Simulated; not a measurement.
# ClH5OSi2 (built from SMILES O[SiH]([SiH3])Cl; bonds differ from it in a structure shown): search for a transition state

Is there a first-order saddle for this 1,2-elimination, which should form Cl2–H4 and break Si1–Cl2, O3–H4, and which two structures does it connect?

Computed with an electronic-structure code, Gaussian basis. Level: PBE0-D4, def2-SVP first, then def2-TZVP.

114 further runs of the same task are left out: 114 set aside as unsound or not needed. Runs told in other sessions of the task aren't counted.

### 1 The starting structure

The guess: 9 atoms, charge 0, spin multiplicity 1.

Atoms are counted from 1 here; the program's logs count them from 0.

Bond lengths: Si1–O3 1.558 Å, Si1–H5 1.463 Å, Si1–Si6 2.312 Å, Cl2–H4 1.614 Å, O3–H4 1.181 Å, Si6–H7 1.467 Å, Si6–H8 1.464 Å, Si6–H9 1.472 Å. Angles: O3–Si1–H5 115.5°, O3–Si1–Si6 119.9°, H5–Si1–Si6 124.4°, Si1–O3–H4 99.0°, Cl2–H4–O3 145.6°, Si1–Si6–H7 110.4°, Si1–Si6–H8 112.0°, Si1–Si6–H9 109.2°, H7–Si6–H8 109.0°, H7–Si6–H9 107.8°, H8–Si6–H9 108.3°.

As a file:

```xyz
9
charge 0, multiplicity 1
Si   -0.7802   -0.5001   -0.4199
Cl   -0.4612    2.0250   -1.6455
O    -0.2824   -0.6302   -1.8901
H    -0.2357    0.5155   -2.1709
H    -2.2205   -0.6650   -0.2253
Si    0.7464   -0.2196    1.2935
H     0.1704    0.6055    2.3608
H     1.9868    0.4023    0.8279
H     1.0764   -1.5335    1.8694
```

Distances that are to change: Cl2–H4 1.61 Å, Si1–Cl2 2.82 Å, O3–H4 1.18 Å.

### 2 Constrained relaxation of the guess

File hold/in.yaml:

```yaml
crystal:
  periodic: [false, false, false]
  atoms:
    - {symbol: Si, position_ang: [-0.780200, -0.500100, -0.419900]}
    - {symbol: Cl, position_ang: [-0.461200, 2.025000, -1.645500]}
    - {symbol: O, position_ang: [-0.282400, -0.630200, -1.890100]}
    - {symbol: H, position_ang: [-0.235700, 0.515500, -2.170900]}
    - {symbol: H, position_ang: [-2.220500, -0.665000, -0.225300]}
    - {symbol: Si, position_ang: [0.746400, -0.219600, 1.293500]}
    - {symbol: H, position_ang: [0.170400, 0.605500, 2.360800]}
    - {symbol: H, position_ang: [1.986800, 0.402300, 0.827900]}
    - {symbol: H, position_ang: [1.076400, -1.533500, 1.869400]}
basis:
  gaussian: {orbitals: def2-SVP}
hamiltonian: {xc: pbe0, dispersion: d4}
relax: {f_tol: 0.04, max_steps: 150, escape_saddle: false, constraints: [{distance: [1, 3]}, {distance: [0, 1]}, {distance: [2, 3]}]}
```

Started as:

```console
> dft run in.yaml --threads 4 --pin off --events-out ev --progress --plain --max-ram 9574MiB
```

The runs that follow: Force constants to start from; Saddle search in the small basis; Saddle search in triple zeta; Vibrations at the point found; Relaxing after a step of 0.30 Å one way along the mode; Relaxing after a step of 0.30 Å the other way along the mode.

Q: Predict the outcome of this session. Wanted: imaginary mode; barrier from the start side; barrier from the end side; energy of the step; pairs that change; zero-point energy at the saddle.

As calculated:

| quantity | value |
| --- | --- |
| imaginary mode | 271i cm⁻¹ |
| barrier from the start side | 251.8 kJ/mol |
| barrier from the end side | 1.8 kJ/mol |
| energy of the step | +250.0 kJ/mol |
| pairs that change | Cl2–H4 formed, Si1–Cl2 broken, O3–H4 broken |
| zero-point energy at the saddle | 1.187 eV |

In words: The point has a single imaginary mode (271i cm⁻¹), as a transition state must. Going downhill both ways gives the intended start and end. At PBE0-D4/def2-TZVP the electronic barrier is 251.8 kJ/mol, about 102 kT at 298 K, and the step runs 250.0 kJ/mol uphill. A step off the saddle overshot and began above it in energy, so the link to its end is likely but not proven. Lower complexes than these ends may exist.

Timing: 122 of the runs behind this (inputs of 2 to 9 atoms) needed 0.3 s to 3.7 min of wall time each (median 5.5 s), on 4 threads of Intel Xeon at 2.5 GHz. Among them: PBE0-D4/def2-SVP (5 runs, 9 atoms), 1.8 s to 1.7 min each; PBE0-D4/def2-TZVP relaxation (2 runs, 2 to 7 atoms), 1.9 to 16 s each; PBE0-D4/def2-TZVP (2 runs, 9 atoms), 81 s to 3.4 min each; PBE0-D4/def2-TZVP vibrational analysis (5 runs, 2 to 9 atoms), 3.1 s to 3.7 min each. The times give a sense of scale, and aren't a controlled comparison. The hosts were shared, and the program was a development build.
